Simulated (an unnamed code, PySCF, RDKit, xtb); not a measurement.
# Which structure has the formula GeSiNH6Cl?, part 2 of 2

Given the formula GeSiNH6Cl and nothing else, which arrangement of the atoms is the most stable in the gas at 298.15 K, and what are its properties?

xtb, the unnamed code and PySCF; isolated molecules.

## (12) Putting it together

Energies in kcal/mol from c437a; G adds the thermal terms to the CCSD(T)/def2-SVP + MP2/def2-TZVPP - MP2/def2-SVP energy. The columns left of the relaxed level are at the tight-binding geometries.

```tsv
label	SMILES	spin	GFN2-xTB	HF/STO-3G	r2SCAN-D4/def2-SVP	B3LYP-D3(BJ)/def2-SVP	HF/def2-SVP	MP2/def2-SVP	CCSD(T)/def2-SVP + MP2/def2-TZVPP - MP2/def2-SVP	G	share at equilibrium	T1
c437a	Cl[SiH2][NH][GeH3]	singlet	0.0	0.0	0.0	0.0	0.0	0.0	0.0	0.0	94.4 %	0.010
c121a	N[Si@H](Cl)[GeH3]	singlet	7.8	4.8	-0.8	-0.9	3.7	2.7	0.5	1.7	5.6 %	0.010
c083b	[SiH3][NH][GeH2][Cl]	singlet	-5.9	-1.9	2.3	4.6	4.2	5.0	5.8	5.8	< 0.1 %	0.010
c006a	N[SiH2][GeH2][Cl]	singlet	0.9	6.7	4.6	7.1	11.5	12.5	9.7	10.7	< 0.1 %	0.010
```

Lowest found: c437a, `Cl[SiH2][NH][GeH3]`, a singlet of point group C1. Bond lengths: Ge2–N3 1.858 Å, Cl1–Si4 2.096 Å, N3–Si4 1.721 Å, Si4–H5 1.485 Å, Si4–H6 1.483 Å, N3–H7 1.018 Å, Ge2–H8 1.538 Å, Ge2–H9 1.544 Å, Ge2–H10 1.542 Å. Some angles: Ge2–N3–Si4 126.5°, Cl1–Si4–N3 113.2°, Ge2–N3–H7 114.5°, Si4–N3–H7 115.9°, N3–Ge2–H8 105.7°, N3–Ge2–H9 111.4°, N3–Ge2–H10 108.5°, Cl1–Si4–H5 106.7°, Cl1–Si4–H6 106.0°, N3–Si4–H5 109.1°.

```xyz
10

Cl    0.5028    0.9285   -1.5396
Ge   -2.8708    0.2197    0.8710
N    -1.1624   -0.5048    0.7790
Si   -0.2555   -0.8122   -0.6511
H     0.9136   -1.6624   -0.3117
H    -1.1418   -1.4356   -1.6638
H    -0.6237   -0.4250    1.6394
H    -3.5202   -0.0733   -0.4919
H    -2.8258    1.7405    1.1334
H    -3.6355   -0.4771    2.0144
```

## (13) Density, orbitals and dipole (PBE0/def2-TZVPD)

input.yaml

```yaml
crystal:
  periodic: [false, false, false]
  atoms:
    - symbol: Cl
      position_ang: [0.502824, 0.928532, -1.539636]
    - symbol: Ge
      position_ang: [-2.870808, 0.219691, 0.871019]
    - symbol: "N"
      position_ang: [-1.162361, -0.504811, 0.778957]
    - symbol: Si
      position_ang: [-0.255521, -0.812229, -0.651147]
    - symbol: H
      position_ang: [0.913617, -1.662413, -0.311655]
    - symbol: H
      position_ang: [-1.141753, -1.435627, -1.663812]
    - symbol: H
      position_ang: [-0.623724, -0.425041, 1.639441]
    - symbol: H
      position_ang: [-3.520239, -0.073261, -0.491885]
    - symbol: H
      position_ang: [-2.825751, 1.740519, 1.133425]
    - symbol: H
      position_ang: [-3.635510, -0.477107, 2.014411]
basis:
  gaussian:
    orbitals: def2-TZVPD
hamiltonian:
  xc: {name: PBE0}
output: {forces: true, orbitals: {seedname: orbitals}}
```

On the command line:

```console
$ dft run input.yaml --threads 2 --pin off --max-ram 4350MiB --events-out events.jsonl --progress --plain --runs-dir runs
```

The log of the run, shortened:

```text
Warning: RAYON_NUM_THREADS=2 ignored (pool sized by the plan → 2); use --threads N
Functional definition: PBE0
  name "PBE0"
[...]
1515 factors; their error is unknown
[...]
mean field -78493.46768990 eV, -2884.5817328204 hartree, gradient 4.4e-5 eV, S^2 0.000000; 0 other end points of the search recorded, 0 dependent functions left out
[...]
reference -78493.46773637 eV, -2884.5817345282 hartree; 38, 38 occupied and 196, 196 virtual orbitals, 1515 factors
[...]
Atom 5 at    -1.141753    -1.435627    -1.663812 Å, force     0.052168     0.079964     0.041012 eV/Å
Atom 6 at    -0.623724    -0.425041     1.639441 Å, force    -0.173204    -0.017257    -0.294823 eV/Å
Atom 7 at    -3.520239    -0.073261    -0.491885 Å, force     0.031529     0.013488     0.060568 eV/Å
Atom 8 at    -2.825751     1.740519     1.133425 Å, force     0.020149    -0.088059    -0.012465 eV/Å
Atom 9 at    -3.635510    -0.477107     2.014411 Å, force     0.059094     0.029854    -0.058175 eV/Å
Dipole moment:    -0.208399    -0.157167     0.359533 e Å
```

It took 6 s on 2 threads of Intel Xeon 6975P-C (Granite Rapids), shared host; peak memory 0.79 GiB.

## (14) Frequencies after a tight-binding relaxation (GFN2-xTB)

start.xyz

```xyz
10
c437a
Cl     0.502824     0.928532    -1.539636
Ge    -2.870808     0.219691     0.871019
N     -1.162361    -0.504811     0.778957
Si    -0.255521    -0.812229    -0.651147
H      0.913617    -1.662413    -0.311655
H     -1.141753    -1.435627    -1.663812
H     -0.623724    -0.425041     1.639441
H     -3.520239    -0.073261    -0.491885
H     -2.825751     1.740519     1.133425
H     -3.635510    -0.477107     2.014411
```

On the command line:

```console
$ xtb start.xyz --gfn 2 --ohess tight
```

The log of the run, shortened:

```text
[...]
         ::                     SUMMARY                     ::
         :::::::::::::::::::::::::::::::::::::::::::::::::::::
         :: total energy             -14.259790910323 Eh    ::
         :: gradient norm              0.000116284465 Eh/a0 ::
         :: HOMO-LUMO gap              5.184386208163 eV    ::
         ::.................................................::
         :: SCC energy               -14.347972350698 Eh    ::
         :: -> isotropic ES            0.028843448218 Eh    ::
         :: -> anisotropic ES          0.001326460530 Eh    ::
         :: -> anisotropic XC          0.001069051869 Eh    ::
         :: -> dispersion             -0.007370392167 Eh    ::
         :: repulsion energy           0.088181440374 Eh    ::
         :: add. restraining           0.000000000000 Eh    ::
         :: total charge              -0.000000000000 e     ::
         :::::::::::::::::::::::::::::::::::::::::::::::::::::
[...]
          | TOTAL ENERGY              -14.259790910356 Eh   |
          | TOTAL ENTHALPY            -14.196164466815 Eh   |
          | TOTAL FREE ENERGY         -14.237403796224 Eh   |
          | GRADIENT NORM               0.000115928656 Eh/α |
[...]
```

## (15) Electronic excitations (TD-PBE0/def2-SVPD)

An in-house driver calls PySCF's response routines at TD-PBE0/def2-SVPD; it has no typed input.

The log of the run:

```text
coarse grid: 40096 points
cycle   1  E = -2883.9524412574  dE = -5.400e-01  |g| = 5.434e-01  |ddm| = 3.795e+00
cycle   2  E = -2883.9078325659  dE =  4.461e-02  |g| = 7.142e-01  |ddm| = 1.306e+00
cycle   3  E = -2884.0013448323  dE = -9.351e-02  |g| = 1.036e-01  |ddm| = 7.627e-01
cycle   4  E = -2884.0038405107  dE = -2.496e-03  |g| = 1.968e-02  |ddm| = 1.331e-01
cycle   5  E = -2884.0039108699  dE = -7.036e-05  |g| = 3.116e-03  |ddm| = 2.504e-02
cycle   6  E = -2884.0039136476  dE = -2.778e-06  |g| = 7.998e-04  |ddm| = 6.272e-03
final grid: 79936 points
cycle   7  E = -2884.0038665471  dE = -5.575e-08  |g| = 7.433e-04  |ddm| = 4.685e-03
cycle   8  E = -2884.0038665276  dE =  1.955e-08  |g| = 7.980e-04  |ddm| = 2.245e-03
cycle   9  E = -2884.0038667195  dE = -1.920e-07  |g| = 1.186e-04  |ddm| = 1.148e-03
cycle  10  E = -2884.0038667229  dE = -3.388e-09  |g| = 1.671e-05  |ddm| = 1.404e-04
cycle  11  E = -2884.0038667230  dE = -8.004e-11  |g| = 3.017e-06  |ddm| = 2.505e-05
converged SCF energy = -2884.0038667230

Static polarisability (au): isotropic 79.338, principal 68.921 77.079 92.013

Singlet excitations
state   eV       nm        f      main configurations
  1   6.2447    198.5   0.01171   H->L 0.98
  2   6.9439    178.6   0.01989   H->L+1 0.96
  3   7.2339    171.4   0.08014   H->L+2 0.96
  4   7.4094    167.3   0.00172   H-1->L 0.94
  5   7.5562    164.1   0.00045   H->L+3 0.85
  6   7.6771    161.5   0.05006   H->L+4 0.87
  7   7.7602    159.8   0.01734   H-1->L+2 0.90
  8   7.8240    158.5   0.02676   H->L+5 0.90

Triplet excitations (Tamm-Dancoff, eV): 5.8491 6.6144 6.6907
```

The roots found:

```tsv
excited state	energy (eV)	strength
1	6.245	0.0117
2	6.944	0.0199
3	7.234	0.0801
4	7.409	0.0017
5	7.556	0.0004
6	7.677	0.0501
7	7.760	0.0173
8	7.824	0.0268
```

## (16) NMR shieldings (GIAO PBE0/pcSseg-1)

An in-house driver calls PySCF's response routines at GIAO PBE0/pcSseg-1; it has no typed input.

The log of the run:

```text
coarse grid: 40096 points
cycle   1  E = -2884.1932940461  dE = -5.841e-01  |g| = 9.389e-01  |ddm| = 2.929e+00
cycle   2  E = -2884.1381160418  dE =  5.518e-02  |g| = 1.032e+00  |ddm| = 1.063e+00
cycle   3  E = -2884.2666160407  dE = -1.285e-01  |g| = 1.672e-01  |ddm| = 6.893e-01
cycle   4  E = -2884.2720570415  dE = -5.441e-03  |g| = 6.282e-02  |ddm| = 1.604e-01
cycle   5  E = -2884.2727479129  dE = -6.909e-04  |g| = 4.013e-03  |ddm| = 4.756e-02
cycle   6  E = -2884.2727508700  dE = -2.957e-06  |g| = 1.276e-03  |ddm| = 4.867e-03
final grid: 79936 points
cycle   7  E = -2884.2727313660  dE = -7.516e-08  |g| = 1.237e-03  |ddm| = 2.674e-03
cycle   8  E = -2884.2727312913  dE =  7.469e-08  |g| = 1.438e-03  |ddm| = 2.516e-03
cycle   9  E = -2884.2727316667  dE = -3.754e-07  |g| = 2.169e-04  |ddm| = 1.314e-03
cycle  10  E = -2884.2727316763  dE = -9.566e-09  |g| = 3.882e-05  |ddm| = 1.773e-04
cycle  11  E = -2884.2727316766  dE = -3.092e-10  |g| = 2.588e-06  |ddm| = 2.769e-05
converged SCF energy = -2884.2727316766

GIAO shielding tensors (ppm)
atom      isotropic    diamagn.    paramagn.     s11        s22        s33       span
  0 Cl     878.488    1150.113    -271.624    714.705    906.288   1014.472    299.767
  1 Ge    1466.144    2753.698   -1287.555   1355.240   1410.999   1632.192    276.952
  2 N      238.626     327.558     -88.932    207.687    246.385    261.806     54.119
  3 Si     366.243     878.948    -512.705    319.300    372.744    406.684     87.384
  4 H       25.932      29.018      -3.086     21.301     24.638     31.857     10.556
  5 H       26.121      28.821      -2.700     21.923     25.220     31.220      9.296
  6 H       30.860      33.870      -3.010     22.034     28.524     42.023     19.990
  7 H       26.554      27.082      -0.528     20.332     23.242     36.088     15.757
  8 H       26.250      27.175      -0.925     19.419     22.283     37.048     17.628
  9 H       26.443      26.126       0.317     19.796     21.840     37.694     17.898
```

Isotropic shieldings, averaged over atoms that the bond graph makes equivalent (absolute, not shifts):

```tsv
atoms	shielding (ppm)
Cl1	878.5
Ge2	1466.1
N3	238.6
Si4	366.2
H5, H6	26.03
H7	30.86
H8, H9, H10	26.42
```

## (17) The cation at the same geometry (PBE0/def2-TZVPD)

input.yaml

```yaml
crystal:
  periodic: [false, false, false]
  atoms:
    - {symbol: Cl, position_ang: [0.502824, 0.928532, -1.539636]}
    - {symbol: Ge, position_ang: [-2.870808, 0.219691, 0.871019]}
    - {symbol: N, position_ang: [-1.162361, -0.504811, 0.778957]}
    - {symbol: Si, position_ang: [-0.255521, -0.812229, -0.651147]}
    - {symbol: H, position_ang: [0.913617, -1.662413, -0.311655]}
    - {symbol: H, position_ang: [-1.141753, -1.435627, -1.663812]}
    - {symbol: H, position_ang: [-0.623724, -0.425041, 1.639441]}
    - {symbol: H, position_ang: [-3.520239, -0.073261, -0.491885]}
    - {symbol: H, position_ang: [-2.825751, 1.740519, 1.133425]}
    - {symbol: H, position_ang: [-3.635510, -0.477107, 2.014411]}
basis:
  gaussian: {orbitals: def2-TZVPD}
total_charge: 1
magnetization: {spin_polarized: true, initial_magnetization: 1}
hamiltonian: {xc: {name: PBE0}}
```

On the command line:

```console
$ dft run input.yaml --threads 2 --pin off --max-ram 4350MiB --events-out events.jsonl --progress --plain --runs-dir runs
```

The log of the run, shortened:

```text
Warning: RAYON_NUM_THREADS=2 ignored (pool sized by the plan → 2); use --threads N
Functional definition: PBE0
  name "PBE0"
[...]
1515 factors; their error is unknown
[...]
mean field -78483.82190019 eV, -2884.2272565866 hartree, gradient 2.6e-5 eV, S^2 0.758784; 4 other end points of the search recorded, 0 dependent functions left out
reference -78483.82194381 eV, -2884.2272581899 hartree; 38, 37 occupied and 196, 197 virtual orbitals, 1515 factors
Total energy: -78483.82194381 eV, -2884.2272581899 hartree
```

Run time: 14 s. Hardware: 2 threads of Intel Xeon 6975P-C (Granite Rapids), shared host; peak memory 1 GiB.

Difference from the parent: 9.65 eV.

## (18) The anion at the same geometry (PBE0/def2-TZVPD)

Edit input.yaml of step 17 so:

```diff
@@ -14,5 +14,11 @@
 basis:
-  gaussian: {orbitals: def2-TZVPD}
-total_charge: 1
-magnetization: {spin_polarized: true, initial_magnetization: 1}
-hamiltonian: {xc: {name: PBE0}}
+  gaussian:
+    orbitals: def2-TZVPD
+total_charge: -1
+magnetization:
+  spin_polarized: true
+  initial_magnetization: 1
+hamiltonian:
+  xc: pbe0
+scf:
+  lower_state_search: "off"
```

On the command line:

```console
$ dft run input.yaml --threads 2 --pin off --max-ram 4350MiB --events-out events.jsonl --progress --plain --runs-dir runs
```

The log of the run, shortened:

```text
Warning: RAYON_NUM_THREADS=2 ignored (pool sized by the plan → 2); use --threads N
Functional definition: PBE0
  name "PBE0"
[...]
1515 factors; their error is unknown
[...]
mean field -78492.59721062 eV, -2884.5497432972 hartree, gradient 2.4e-6 eV, S^2 0.750799; 0 other end points of the search recorded, 0 dependent functions left out
reference -78492.59725557 eV, -2884.5497449490 hartree; 39, 38 occupied and 195, 196 virtual orbitals, 1515 factors
Total energy: -78492.59725557 eV, -2884.5497449490 hartree
Checks for a lower state left out: stability, starts, cluster_reference, orbital_swaps, neighbouring_geometries, increment
```

Run time: 9.6 s. Hardware: 2 threads of Intel Xeon 6975P-C (Granite Rapids), shared host; peak memory 0.9 GiB.

Parent less the species with the added electron: -0.87 eV. The extra electron isn't bound at this geometry, so the number measures the basis, not the molecule.

## (19) The triplet at the same geometry (PBE0/def2-TZVPD)

input.yaml

```yaml
basis:
  gaussian:
    orbitals: def2-TZVPD
crystal:
  periodic: [false, false, false]
  atoms:
    - symbol: Cl
      position_ang: [0.502824, 0.928532, -1.539636]
    - symbol: Ge
      position_ang: [-2.870808, 0.219691, 0.871019]
    - symbol: N
      position_ang: [-1.162361, -0.504811, 0.778957]
    - symbol: Si
      position_ang: [-0.255521, -0.812229, -0.651147]
    - symbol: H
      position_ang: [0.913617, -1.662413, -0.311655]
    - symbol: H
      position_ang: [-1.141753, -1.435627, -1.663812]
    - symbol: H
      position_ang: [-0.623724, -0.425041, 1.639441]
    - symbol: H
      position_ang: [-3.520239, -0.073261, -0.491885]
    - symbol: H
      position_ang: [-2.825751, 1.740519, 1.133425]
    - symbol: H
      position_ang: [-3.635510, -0.477107, 2.014411]
magnetization:
  spin_polarized: true
  initial_magnetization: 2
hamiltonian:
  xc: {name: PBE0}
```

On the command line:

```console
$ dft run input.yaml --threads 2 --pin off --max-ram 4350MiB --events-out events.jsonl --progress --plain --runs-dir runs
```

The log of the run, shortened:

```text
Warning: RAYON_NUM_THREADS=2 ignored (pool sized by the plan → 2); use --threads N
Functional definition: PBE0
  name "PBE0"
[...]
1515 factors; their error is unknown
[...]
mean field -78487.83378964 eV, -2884.3746908048 hartree, gradient 5.1e-5 eV, S^2 2.006378; 2 other end points of the search recorded, 0 dependent functions left out
reference -78487.83384308 eV, -2884.3746927687 hartree; 39, 37 occupied and 195, 197 virtual orbitals, 1515 factors
Total energy: -78487.83384308 eV, -2884.3746927687 hartree
```

It took 11 s on 2 threads of Intel Xeon 6975P-C (Granite Rapids), shared host; peak memory 1 GiB.

It lies 5.63 eV above the singlet.

## (20) Summary of results

The summary covers parts 1 to 2.

| quantity | value |
| --- | --- |
| lowest structure found | Cl[SiH2][NH][GeH3], singlet, C1 |
| next finalist | N[Si@H](Cl)[GeH3], singlet, 1.7 kcal/mol higher in G |
| share at equilibrium, among the finalists | 94.4 % |
| funnel | 36 starts, 35 minima at GFN2-xTB, 15 screening runs, 6 relaxed, 4 ranked |
| harmonic wavenumbers, lowest and highest (B3LYP-D3(BJ)/def2-SVP) | 37 and 3574 cm⁻¹ |
| rotational constants, same geometry | 0.2066, 0.0333, 0.0301 cm⁻¹ |
| dipole moment (PBE0/def2-TZVPD) | 2.13 D |
| HOMO energy (PBE0/def2-TZVPD) | -7.80 eV |
| LUMO energy (PBE0/def2-TZVPD) | -0.34 eV |
| HOMO–LUMO gap (PBE0/def2-TZVPD) | 7.46 eV |
| lowest excitation (TD-PBE0/def2-SVPD) | 6.24 eV (f = 0.012) |
| strongest of the states computed, same level | 7.23 eV (f = 0.080) |
| lowest triplet excitation, same level, Tamm-Dancoff | 5.85 eV |
| vertical ionisation energy | 9.65 eV |
| vertical electron affinity | -0.87 eV (unbound: the value depends on the basis) |
| vertical triplet less singlet | +5.63 eV |

`Cl[SiH2][NH][GeH3]` comes out lowest. The margin, 1.7 kcal/mol, is modest. HF/def2-SVP and MP2/def2-SVP already put its bonding pattern lowest among the structures in one piece; GFN2-xTB favours the singlet [Cl][GeH].[NH2][SiH3] ‡ (c630a, not a finalist); HF/STO-3G favours the singlet [SiH3][NH][GeH2][Cl]; r2SCAN-D4/def2-SVP and B3LYP-D3(BJ)/def2-SVP favour the singlet N[Si@H](Cl)[GeH3]. The search is not exhaustive (a finite list of starts, one conformer a finalist), so a lower isomer can't be ruled out. Patterns outside the rules of the enumeration were met only by chance.

‡ marks the bonded skeleton alone, with all bonds drawn single: no Lewis structure was assigned that passes a check against the bond lengths.
